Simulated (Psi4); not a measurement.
# GaHClO (SMILES [O][GaH][Cl]): UPBE0/def2-SVPD, part 2 of 2

Psi4 1.11.

### 3 The singlet anion at the same level

Contents of clgaho.in:

```
memory 2200 mb

molecule {
  -1 1
  O     -1.739800    -0.117700    -0.212200
  Ga     0.030900     0.144300    -0.061200
  Cl     1.050700    -1.557300     0.708800
  H      0.713700     1.470500    -0.455700
  units angstrom
  symmetry c1
  no_reorient
  no_com
}

set globals {
  puream true
  e_convergence 1e-09
  d_convergence 1e-08
  scf_type pk
  dft_radial_points 99
  dft_spherical_points 590
}

e_tot, wfn = gradient('pbe0/def2-SVPD', return_wfn=True)
print_variables()
```

Command:

```
$ psi4 -n 1 clgaho.in clgaho.out
```

clgaho.out:

```text
Psi4 1.11 release

gradient() will perform analytic gradient computation.

   => Loading Basis Set <=

    Name: DEF2-SVPD
    Role: ORBITAL
    Keyword: BASIS

         ---------------------------------------------------------
                                   SCF
                              RKS Reference
                        1 Threads,   2098 MiB Core
         ---------------------------------------------------------

  ==> Geometry <==

    Molecular point group: c1
    Full point group: C1

    Geometry (in Angstrom), charge = -1, multiplicity = 1:

       Center              X                  Y                   Z               Mass
    ------------   -----------------  -----------------  -----------------  -----------------
         O           -1.739800000000    -0.117700000000    -0.212200000000    15.994914619570
         GA           0.030900000000     0.144300000000    -0.061200000000    68.925573500000
         CL           1.050700000000    -1.557300000000     0.708800000000    34.968852682000
         H            0.713700000000     1.470500000000    -0.455700000000     1.007825032230

  Running in c1 symmetry.

  Rotational constants: A =      0.46498  B =      0.10619  C =      0.08646 [cm^-1]
  Rotational constants: A =  13939.86288  B =   3183.39063  C =   2591.89671 [MHz]
  Nuclear repulsion =  240.936454910321658

  Charge       = -1
  Multiplicity = 1
  Electrons    = 58
  Nalpha       = 29
  Nbeta        = 29

  ==> Algorithm <==

  SCF Algorithm Type is PK.
  DIIS enabled.
  MOM disabled.
  Fractional occupation disabled.
  Guess Type is SAD.
  Energy threshold   = 1.00e-09
  Density threshold  = 1.00e-08
  Integral threshold = 1.00e-12

  ==> Primary Basis <==

  Basis Set: DEF2-SVPD
    Blend: DEF2-SVPD
    Number of shells: 38
    Number of basis functions: 96
    Number of Cartesian functions: 104
    Spherical Harmonics?: true
    Max angular momentum: 2

  ==> DFT Potential <==

   => LibXC <=

    Version 7.1.2

   => Composite Functional: PBE0 <=

    PBE0 Hyb-GGA Exchange-Correlation Functional

    Deriv               =              1
    GGA                 =           TRUE
    Meta                =          FALSE

    Exchange Hybrid     =           TRUE
    MP2 Hybrid          =          FALSE

   => Exchange Functionals <=

    0.7500   Perdew, Burke & Ernzerhof

   => Exact (HF) Exchange <=

    0.2500               HF

   => Correlation Functionals <=

    1.0000   Perdew, Burke & Ernzerhof

   => LibXC Density Thresholds  <==

    XC_HYB_GGA_XC_PBEH:  1.00E-15

   => Molecular Quadrature <=

    Radial Scheme          =       TREUTLER
    Pruning Scheme         =           NONE
    Nuclear Scheme         =       TREUTLER

    Blocking Scheme        =         OCTREE
    BS radius alpha        =              1
    Pruning alpha          =              1
    Radial Points          =             99
    Spherical Points       =            590
    Total Points           =         225765
    Total Blocks           =           1735
    Max Points             =            256
    Max Functions          =             94
    Weights Tolerance      =       1.00E-15

  ==> Integral Setup <==

  Using in-core PK algorithm.
   Calculation information:
      Number of atoms:                   4
      Number of AO shells:              38
      Number of primitives:             74
      Number of atomic orbitals:       104
      Number of basis functions:        96

      Integral cutoff                 1.00e-12
      Number of threads:                 1

  Performing in-core PK
  Using 21682992 doubles for integral storage.
  We computed 255257 shell quartets total.
  Whereas there are 274911 unique shell quartets.

  ==> DiskJK: Disk-Based J/K Matrices <==

    J tasked:                  Yes
    K tasked:                  Yes
    wK tasked:                  No
    Memory [MiB]:             1062
    Schwarz Cutoff:          1E-12

  Cached 100.0% of DFT collocation blocks in 0.499 [GiB].

  Minimum eigenvalue in the overlap matrix is 9.7565435268E-04.
  Reciprocal condition number of the overlap matrix is 1.6618016982E-04.
    Using symmetric orthogonalization.

  ==> Pre-Iterations <==

  SCF Guess: Superposition of Atomic Densities via on-the-fly atomic UHF (no occupation information).

   -------------------------
    Irrep   Nso     Nmo
   -------------------------
     A         96      96
   -------------------------
    Total      96      96
   -------------------------

  ==> Iterations <==

                        Total Energy        Delta E     RMS |[F,P]|

   @RKS iter SAD: -2456.32521607232411   -2.45633e+03   0.00000e+00
   @RKS iter   1: -2458.02391562860748   -1.69870e+00   2.75769e-02 ADIIS/DIIS
   @RKS iter   2: -2391.22644117241452    6.67975e+01   8.64313e-02 ADIIS/DIIS
   @RKS iter   3: -2458.78400277594346   -6.75576e+01   2.56645e-02 ADIIS/DIIS
   @RKS iter   4: -2459.90468736413050   -1.12068e+00   5.72695e-03 ADIIS/DIIS
   @RKS iter   5: -2459.80406476286134    1.00623e-01   7.62062e-03 ADIIS/DIIS
   @RKS iter   6: -2460.04387582261461   -2.39811e-01   4.78183e-04 ADIIS/DIIS
   @RKS iter   7: -2460.04462222298525   -7.46400e-04   2.32246e-04 ADIIS/DIIS
   @RKS iter   8: -2460.04483250140356   -2.10278e-04   6.03921e-05 DIIS
   @RKS iter   9: -2460.04484796850284   -1.54671e-05   1.48801e-05 DIIS
   @RKS iter  10: -2460.04484906450261   -1.09600e-06   1.49462e-06 DIIS
   @RKS iter  11: -2460.04484907813139   -1.36288e-08   5.85838e-07 DIIS
   @RKS iter  12: -2460.04484907979304   -1.66165e-09   1.43768e-07 DIIS
   @RKS iter  13: -2460.04484907989172   -9.86802e-11   1.11738e-08 DIIS
   @RKS iter  14: -2460.04484907989081    9.09495e-13   4.32044e-09 DIIS
  Energy and wave function converged.

  ==> Post-Iterations <==

   Electrons on quadrature grid:
      Ntotal   =   57.9999983790 ; deviation = -1.621e-06

    Orbital Energies [Eh]
    ---------------------

    Doubly Occupied:

       1A   -372.680650     2A   -101.502072     3A    -45.845886
       4A    -40.573704     5A    -40.570540     6A    -40.568977
       7A    -18.938125     8A     -9.352172     9A     -7.089951
      10A     -7.086045    11A     -7.085273    12A     -5.372664
      13A     -3.646604    14A     -3.640724    15A     -3.635095
      16A     -0.693897    17A     -0.692214    18A     -0.670707
      19A     -0.668291    20A     -0.665728    21A     -0.636566
      22A     -0.596930    23A     -0.276665    24A     -0.195177
      25A     -0.175748    26A     -0.167531    27A     -0.086473
      28A     -0.046183    29A     -0.033930

    Virtual:

      30A      0.140333    31A      0.145905    32A      0.162840
      33A      0.187201    34A      0.198338    35A      0.225509
      36A      0.236780    37A      0.239560    38A      0.250280
      39A      0.266010    40A      0.272628    41A      0.287545
      42A      0.301926    43A      0.343189    44A      0.355123
      45A      0.376353    46A      0.377801    47A      0.402459
      48A      0.404162    49A      0.425007    50A      0.437448
      51A      0.443248    52A      0.458643    53A      0.479589
      54A      0.502295    55A      0.537398    56A      0.564710
      57A      0.579040    58A      0.672925    59A      0.683613
      60A      0.701494    61A      0.710337    62A      0.725032
      63A      0.822427    64A      0.825330    65A      0.840875
      66A      0.899116    67A      0.913915    68A      0.930100
      69A      0.963322    70A      1.007522    71A      1.101761
      72A      1.159791    73A      1.164846    74A      1.186777
      75A      1.243460    76A      1.250298    77A      1.325824
      78A      1.328744    79A      1.474413    80A      1.562547
      81A      1.626245    82A      1.709637    83A      1.880542
      84A      1.947640    85A      1.989065    86A      2.127605
      87A      2.349030    88A      2.382798    89A      2.388992
      90A      2.492300    91A      2.691492    92A      3.129536
      93A      3.135218    94A      3.137285    95A      3.169626
      96A      3.409936

    Final Occupation by Irrep:
              A
    DOCC [    29 ]
    NA   [    29 ]
    NB   [    29 ]

  @RKS Final Energy: -2460.04484907989081

   => Energetics <=

    Nuclear Repulsion Energy =            240.9364549103216575
    One-Electron Energy =               -3916.1928767209833495
    Two-Electron Energy =                1299.7584113616680952
    DFT Exchange-Correlation Energy =     -84.5468386308972981
    Empirical Dispersion Energy =           0.0000000000000000
    VV10 Nonlocal Energy =                  0.0000000000000000
    Total Energy =                      -2460.0448490798908097

Computation Completed

Properties will be evaluated at   0.000000,   0.000000,   0.000000 [a0]

Properties computed using the SCF density matrix

 Multipole Moments:

 ------------------------------------------------------------------------------------
     Multipole            Electronic (a.u.)      Nuclear  (a.u.)        Total (a.u.)
 ------------------------------------------------------------------------------------

 L = 1.  Multiply by 2.5417464519 to convert [e a0] to [Debye]
 Dipole X            :         -8.7963555           10.6110012            1.8146456
 Dipole Y            :         41.5125951          -40.5760104            0.9365847
 Dipole Z            :        -15.1841236           15.1161083           -0.0680154
 Magnitude           :                                                    2.0432219

 ------------------------------------------------------------------------------------

	total time  =         11 seconds =       0.18 minutes

         ------------------------------------------------------------
                                   SCF GRAD
         ------------------------------------------------------------

  ==> Geometry <==

    Molecular point group: c1
    Full point group: C1

    Geometry (in Angstrom), charge = -1, multiplicity = 1:

       Center              X                  Y                   Z               Mass
    ------------   -----------------  -----------------  -----------------  -----------------
         O           -1.739800000000    -0.117700000000    -0.212200000000    15.994914619570
         GA           0.030900000000     0.144300000000    -0.061200000000    68.925573500000
         CL           1.050700000000    -1.557300000000     0.708800000000    34.968852682000
         H            0.713700000000     1.470500000000    -0.455700000000     1.007825032230

  Nuclear repulsion =  240.936454910321658

  ==> Basis Set <==

  Basis Set: DEF2-SVPD
    Blend: DEF2-SVPD
    Number of shells: 38
    Number of basis functions: 96
    Number of Cartesian functions: 104
    Spherical Harmonics?: true
    Max angular momentum: 2

  ==> DirectJKGrad: Integral-Direct SCF Gradients <==

    Gradient:                    1
    J tasked:                  Yes
    K tasked:                  Yes
    wK tasked:                  No
    Integrals threads:           1
    Schwarz Cutoff:          1E-12

  ==> DFT Potential <==

   => LibXC <=

    Version 7.1.2

   => Composite Functional: PBE0 <=

    PBE0 Hyb-GGA Exchange-Correlation Functional

    Deriv               =              1
    GGA                 =           TRUE
    Meta                =          FALSE

    Exchange Hybrid     =           TRUE
    MP2 Hybrid          =          FALSE

   => Exchange Functionals <=

    0.7500   Perdew, Burke & Ernzerhof

   => Exact (HF) Exchange <=

    0.2500               HF

   => Correlation Functionals <=

    1.0000   Perdew, Burke & Ernzerhof

   => LibXC Density Thresholds  <==

    XC_HYB_GGA_XC_PBEH:  1.00E-15

   => Molecular Quadrature <=

    Radial Scheme          =       TREUTLER
    Pruning Scheme         =           NONE
    Nuclear Scheme         =       TREUTLER

    Blocking Scheme        =         OCTREE
    BS radius alpha        =              1
    Pruning alpha          =              1
    Radial Points          =             99
    Spherical Points       =            590
    Total Points           =         225765
    Total Blocks           =           1735
    Max Points             =            256
    Max Functions          =             94
    Weights Tolerance      =       1.00E-15

  -Total Gradient:
     Atom            X                  Y                   Z
    ------   -----------------  -----------------  -----------------
       1       -0.041822414392    -0.008547327700    -0.002708871892
       2        0.081065194482    -0.010437569970     0.015205323159
       3       -0.025517627158     0.023701330968    -0.012311677632
       4       -0.013765602064    -0.004709708679    -0.000193023859

	total time  =          5 seconds =       0.08 minutes

  Variable Map:
  ----------------------------------------------------------------------------
  "CURRENT ENERGY"              =>   -2460.044849079891
  "CURRENT REFERENCE ENERGY"    =>   -2460.044849079891
  "DD SOLVATION ENERGY"         =>       0.000000000000
  "DFT FUNCTIONAL TOTAL ENERGY" =>   -2460.044849079891
  "DFT TOTAL ENERGY"            =>   -2460.044849079891
  "DFT VV10 ENERGY"             =>       0.000000000000
  "DFT XC ENERGY"               =>     -84.546838630897
  "GRID ELECTRONS ALPHA"        =>      28.999999189499
  "GRID ELECTRONS BETA"         =>      28.999999189499
  "GRID ELECTRONS TOTAL"        =>      57.999998378997
  "NUCLEAR REPULSION ENERGY"    =>     240.936454910322
  "ONE-ELECTRON ENERGY"         =>   -3916.192876720983
  "PCM POLARIZATION ENERGY"     =>       0.000000000000
  "PE ENERGY"                   =>       0.000000000000
  "SCF ITERATION ENERGY"        =>   -2460.044849079891
  "SCF ITERATIONS"              =>      14.000000000000
  "SCF TOTAL ENERGY"            =>   -2460.044849079891
  "TWO-ELECTRON ENERGY"         =>    1299.758411361668
  "XC GRID RADIAL POINTS"       =>      99.000000000000
  "XC GRID SPHERICAL POINTS"    =>     590.000000000000
  "XC GRID TOTAL POINTS"        =>  225765.000000000000

  Array Variable Map:
  ----------------------------------------------------------------------------
  "CURRENT DIPOLE"              =>       1.814645639192 ... -0.068015355831 1 by 3
  "CURRENT GRADIENT"            =>      -0.041822414392 ... -0.000193023859 4 by 3
  "DFT TOTAL GRADIENT"          =>      -0.041822414392 ... -0.000193023859 4 by 3
  "SCF DIPOLE"                  =>       1.814645639192 ... -0.068015355831 1 by 3
  "SCF TOTAL ENERGIES"          =>   -2456.325216072324 ... -2460.044849079891 1 by 15
  "SCF TOTAL GRADIENT"          =>      -0.041822414392 ... -0.000193023859 4 by 3

    Psi4 run time: 0:00:15.65
```

It took 17 s on 1 thread of Intel Xeon at 2.60GHz (Ice Lake), shared host; peak memory 0.9 GiB.

### 4 What came out

This closing draws on all 2 parts.

Level: UPBE0/def2-SVPD.

| quantity | value |
| --- | --- |
| doublet GaHClO: total energy | -2459.94807 Eh |
| doublet GaHClO: dipole moment | 2.13 D |
| doublet GaHClO: HOMO energy (highest over α and β) | -9.18 eV |
| doublet GaHClO: LUMO energy (lowest over α and β) | -4.51 eV |
| doublet GaHClO: ⟨S²⟩ | 0.755 |
| doublet GaHClO: largest force on an atom | 0.333 eV/Å |
| singlet anion: total energy | -2460.04485 Eh |
| singlet anion: HOMO energy | -0.92 eV |
| singlet anion: LUMO energy | 3.82 eV |
| singlet anion: HOMO–LUMO gap (to an unbound level, set by the basis) | 4.74 eV |
| singlet anion: largest force on an atom | 4.275 eV/Å |
| vertical electron affinity (to the singlet anion) | 2.633 eV |

At fixed nuclei the extra electron is bound by 2.63 eV (254 kJ/mol). The largest force (doublet GaHClO) is 0.33 eV/Å: the shape isn't a stationary point for this species at this level. Mulliken charges (doublet GaHClO) run from -0.55 on Cl3 to +1.08 on Ga2; in a basis this large or diffuse they mean little.
